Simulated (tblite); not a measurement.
# One shape, several levels: singlet [Si2H5O2]+

Wanted: a comparison of 3 runs (GFN1-xTB, GFN2-xTB, IPEA1-xTB) of singlet [Si2H5O2]+. 

The calculation is run with tblite 0.8.0.

### Step 1. The molecule

[Si2H5O2]+: 9 atoms, total charge +1, spin state singlet. As SMILES of the parent species, `O[SiH2]O[SiH2]`. The coordinates come from a PBE0-D4/def2-TZVP relaxation. This is one conformer, not always the lowest. That shape belongs to the parent species and isn't relaxed for this state.

Bond lengths: O1–Si2 1.638 Å, Si2–O3 1.634 Å, O3–Si4 1.639 Å, O1–H5 0.958 Å, Si2–H6 1.482 Å, Si2–H7 1.478 Å, Si4–H8 1.490 Å, Si4–H9 1.493 Å. Some angles: O1–Si2–O3 112.3°, Si2–O3–Si4 146.2°, O1–Si2–H6 111.1°, O1–Si2–H7 105.2°, O3–Si2–H6 105.9°, O3–Si2–H7 109.7°, Si2–O1–H5 118.4°, O3–Si4–H8 107.8°, O3–Si4–H9 109.8°, H6–Si2–H7 112.7°.

### Step 2. Energy and forces at GFN1-xTB (run 1)

xtb_job.py

```python
import json
import numpy as np
from ase import Atom, Atoms
from tblite.ase import TBLite
from ase.units import kJ, mol as mol_
from ase.units import Debye

atoms = Atoms([
    Atom("O", (-1.831300, 0.590500, 0.462300)),
    Atom("Si", (-0.320300, 1.145300, 0.158200)),
    Atom("O", (0.745700, -0.065700, -0.098800)),
    Atom("Si", (1.074100, -1.436300, -0.935700)),
    Atom("H", (-2.003100, 0.175000, 1.308200)),
    Atom("H", (0.207400, 1.914600, 1.310300)),
    Atom("H", (-0.447200, 1.966000, -1.064400)),
    Atom("H", (2.494500, -1.801000, -0.672300)),
    Atom("H", (0.168700, -2.534500, -0.484900)),
])
start = atoms.get_positions()

atoms.calc = TBLite(
    method="GFN1-xTB",
    charge=1,
    multiplicity=1,
    accuracy=0.1,
    verbosity=0,
)
print(f"Energy: {atoms.get_potential_energy() / (kJ / mol_):.6f} kJ/mol")
print(f"Dipole: {np.linalg.norm(atoms.get_dipole_moment()) / Debye:.4f} D")
print("Charges:", np.round(atoms.get_charges(), 4))
print("Forces (eV/angstrom):")
for a, F in zip(atoms, atoms.get_forces()):
    print(f"{a.symbol:<2} {F[0]:11.6f} {F[1]:11.6f} {F[2]:11.6f}")
json.dump(dict(energy=atoms.get_potential_energy(), forces=atoms.get_forces().tolist(), dipole=atoms.get_dipole_moment().tolist(), charges=atoms.get_charges().tolist(),
               symbols=atoms.get_chemical_symbols(), start=start.tolist(), final=atoms.positions.tolist()), open("results.json", "w"))
```

Run with:

```console
$ python xtb_job.py
```

Standard output:

```text
Energy: -40792.213814 kJ/mol
Dipole: 8.8513 D
Charges: [-0.4939  0.5569 -0.32    0.7332  0.394  -0.023  -0.0191  0.0889  0.0829]
Forces (eV/angstrom):
O     1.393021    0.144891    0.446230
Si   -1.912850    2.712061    0.345241
O     1.334016   -2.979551   -2.024243
Si    0.472449    0.138499    2.802575
H    -0.809318   -0.063868   -0.131477
H    -0.155149   -0.454497   -0.419075
H     0.039602   -0.443911    0.422309
H    -0.366760    0.416157   -0.692206
H     0.004989    0.530220   -0.749355
```

Run time: 0.61 s. Hardware: 1 thread of Intel Xeon at 2.50GHz (Skylake/Cascade Lake), shared host.

### Step 3. Energy and forces at GFN2-xTB (run 2)

start.xyz

```xyz
9

O     -1.831300     0.590500     0.462300
Si    -0.320300     1.145300     0.158200
O      0.745700    -0.065700    -0.098800
Si     1.074100    -1.436300    -0.935700
H     -2.003100     0.175000     1.308200
H      0.207400     1.914600     1.310300
H     -0.447200     1.966000    -1.064400
H      2.494500    -1.801000    -0.672300
H      0.168700    -2.534500    -0.484900
```

script.py

```python
"""GFN2-xTB energy and gradient"""
import json
import numpy as np
from tblite.interface import Calculator
from tblite.interface import symbols_to_numbers

symbols = list(map(str, np.loadtxt("start.xyz", skiprows=2, usecols=0, dtype=str, ndmin=1)))
numbers = np.array(symbols_to_numbers(symbols))
positions = np.loadtxt("start.xyz", skiprows=2, usecols=(1, 2, 3), ndmin=2) / 0.52917721

tb = Calculator("GFN2-xTB", numbers, positions, charge=1, uhf=0)
tb.set("verbosity", 0)
tb.set("accuracy", 0.1)
sp = tb.singlepoint()

print(f"total energy: {sp.get('energy') * 2625.4996:.8f} kJ/mol")
eps = np.atleast_2d(sp.get("orbital-energies")) * 27.211386
occ = np.atleast_2d(sp.get("orbital-occupations"))
filled = occ.sum(axis=0) if eps.shape[0] == 1 else occ[0]
homo = np.nonzero(filled > 0.5)[0].max()
print(f"HOMO {eps[0, homo]:.4f} eV")
if homo + 1 < eps.shape[1]:
    print(f"LUMO {eps[0, homo + 1]:.4f} eV, gap {eps[0, homo + 1] - eps[0, homo]:.4f} eV")
mu = sp.get("dipole") * 2.541746
print(f"dipole: {np.linalg.norm(mu):.4f} D, components " + " ".join(f"{c:.4f}" for c in mu))
q = sp.get("charges")
g = sp.get("gradient")
print("atom     charge      dE/dx        dE/dy        dE/dz   (Eh/bohr)")
for i, s in enumerate(symbols):
    print(f"{s:<2}{i + 1:<3} {q[i]:9.4f} {g[i, 0]:12.7f} {g[i, 1]:12.7f} {g[i, 2]:12.7f}")
print(f"gradient norm {np.linalg.norm(g):.6f} Eh/bohr")
out = {k: np.asarray(sp.get(k)).tolist() for k in ("energy", "gradient", "charges", "dipole", "orbital-energies", "orbital-occupations")}
out.update(symbols=symbols, positions=(positions * 0.529177210903).tolist())
json.dump(out, open("results.json", "w"))
```

Run with:

```console
$ python script.py
```

Standard output:

```text
total energy: -36314.16875980 kJ/mol
HOMO -15.5832 eV
LUMO -14.3138 eV, gap 1.2693 eV
dipole: 7.1701 D, components 3.6039 -5.4510 -2.9512
atom     charge      dE/dx        dE/dy        dE/dz   (Eh/bohr)
O 1     -0.4348   -0.0270096   -0.0006217    0.0022424
Si2      0.5882    0.0420143   -0.0472838   -0.0141367
O 3     -0.3254   -0.0238433    0.0634417    0.0473539
Si4      0.6497   -0.0038506   -0.0160951   -0.0743943
H 5      0.3419    0.0062474   -0.0002690    0.0011605
H 6     -0.0104   -0.0009820    0.0105764    0.0074038
H 7     -0.0100   -0.0018668    0.0106398   -0.0052790
H 8      0.1040    0.0073550   -0.0103968    0.0170679
H 9      0.0969    0.0019355   -0.0099915    0.0185815
gradient norm 0.137240 Eh/bohr
```

Run time: 0.6 s. Hardware: 1 thread of Intel Xeon at 2.50GHz (Skylake/Cascade Lake), shared host.

### Step 4. Energy and gradient at IPEA1-xTB (run 3)

geom.xyz

```xyz
9
start geometry
O     -1.831300     0.590500     0.462300
Si    -0.320300     1.145300     0.158200
O      0.745700    -0.065700    -0.098800
Si     1.074100    -1.436300    -0.935700
H     -2.003100     0.175000     1.308200
H      0.207400     1.914600     1.310300
H     -0.447200     1.966000    -1.064400
H      2.494500    -1.801000    -0.672300
H      0.168700    -2.534500    -0.484900
```

calc.py

```python
# IPEA1-xTB energy and gradient
import json
import numpy as np
from tblite.interface import Calculator
from tblite.interface import symbols_to_numbers

symbols = list(map(str, np.loadtxt("geom.xyz", skiprows=2, usecols=0, dtype=str, ndmin=1)))
numbers = np.array(symbols_to_numbers(symbols))
positions = np.loadtxt("geom.xyz", skiprows=2, usecols=(1, 2, 3), ndmin=2) / 0.5291772

calc = Calculator("IPEA1-xTB", numbers, positions, charge=1, uhf=0)
calc.set("accuracy", 0.1)
calc.add("spin-polarization", 1.0)
result = calc.singlepoint()

print(f"Total energy: {result.get('energy') * 2625.4996:.8f} kJ/mol")
eps = np.atleast_2d(result.get("orbital-energies")) * 27.211386
occ = np.atleast_2d(result.get("orbital-occupations"))
filled = occ.sum(axis=0) if eps.shape[0] == 1 else occ[0]
homo = np.nonzero(filled > 0.5)[0].max()
print(f"HOMO {eps[0, homo]:.4f} eV")
if homo + 1 < eps.shape[1]:
    print(f"LUMO {eps[0, homo + 1]:.4f} eV, gap {eps[0, homo + 1] - eps[0, homo]:.4f} eV")
mu = result.get("dipole") * 2.541746
print(f"Dipole moment: {np.linalg.norm(mu):.4f} D, components " + " ".join(f"{c:.4f}" for c in mu))
q = result.get("charges")
g = result.get("gradient")
print("atom     charge      dE/dx        dE/dy        dE/dz   (Eh/bohr)")
for i, s in enumerate(symbols):
    print(f"{s:<2}{i + 1:<3} {q[i]:9.4f} {g[i, 0]:12.7f} {g[i, 1]:12.7f} {g[i, 2]:12.7f}")
print(f"gradient norm {np.linalg.norm(g):.6f} Eh/bohr")
out = {k: np.asarray(result.get(k)).tolist() for k in ("energy", "gradient", "charges", "dipole", "orbital-energies", "orbital-occupations")}
out.update(symbols=symbols, positions=(positions * 0.529177210903).tolist())
json.dump(out, open("results.json", "w"))
```

Run with:

```console
$ python calc.py
```

Standard output:

```text
------------------------------------------------------------
  cycle        total energy    energy error   density error
------------------------------------------------------------
      1     -15.30273369545  -1.5409854E+01   3.9549250E-01
      2     -15.65163323792  -3.4889954E-01   2.1718133E-01
      3     -15.67113827360  -1.9505036E-02   1.5942301E-01
      4     -15.83455559467  -1.6341732E-01   2.8379303E-02
      5     -15.84438831760  -9.8327229E-03   1.3067229E-02
      6     -15.84560359991  -1.2152823E-03   4.7280860E-03
      7     -15.84567218077  -6.8580861E-05   8.1450157E-04
      8     -15.84567075221   1.4285601E-06   6.0810196E-04
      9     -15.84567418810  -3.4358895E-06   1.7878706E-04
     10     -15.84567437414  -1.8603910E-07   8.3148171E-05
     11     -15.84567443062  -5.6484165E-08   5.2391757E-06
     12     -15.84567443085  -2.2411228E-10   8.1308189E-07
------------------------------------------------------------

 total:                                   0.031 sec
Total energy: -41602.81187992 kJ/mol
HOMO -15.5846 eV
LUMO -13.8430 eV, gap 1.7416 eV
Dipole moment: 8.4143 D, components 3.5009 -6.3476 -4.2723
atom     charge      dE/dx        dE/dy        dE/dz   (Eh/bohr)
O 1     -0.2860   -0.0497327   -0.0135649   -0.0070883
Si2      0.3746    0.0429288   -0.0332062   -0.0068334
O 3     -0.1819   -0.0152485    0.0576181    0.0498054
Si4      0.6126   -0.0108680   -0.0092708   -0.0768763
H 5      0.2788    0.0190030    0.0021879    0.0043261
H 6      0.0058    0.0039591    0.0108912    0.0133416
H 7      0.0020    0.0002825    0.0117071   -0.0143474
H 8      0.0995    0.0176434   -0.0087664    0.0174626
H 9      0.0946   -0.0079677   -0.0175960    0.0202097
gradient norm 0.142693 Eh/bohr
```

It took 1 s on 1 thread of Intel Xeon at 2.50GHz (Skylake/Cascade Lake), shared host.

### Step 5. The series

| run | level | spin polarization | energy (Eh) | largest force (eV/Å) | wall time |
| --- | --- | --- | --- | --- | --- |
| 1 | GFN1-xTB | – | -15.536934 | 3.841 | 0.61 s |
| 2 | GFN2-xTB | – | -13.831337 | 4.252 | 0.6 s |
| 3 | IPEA1-xTB | 1 | -15.845674 | 4.021 | 1 s |

### Step 6. Outcome

| quantity | value |
| --- | --- |
| run 3: total energy | -15.84567 Eh |
| run 3: HOMO energy | -15.58 eV |
| run 3: LUMO energy | -13.84 eV |
| run 3: HOMO–LUMO gap | 1.74 eV |
| run 3: largest force on an atom | 4.021 eV/Å |

All runs together took 2.2 s, the longest 1 s.
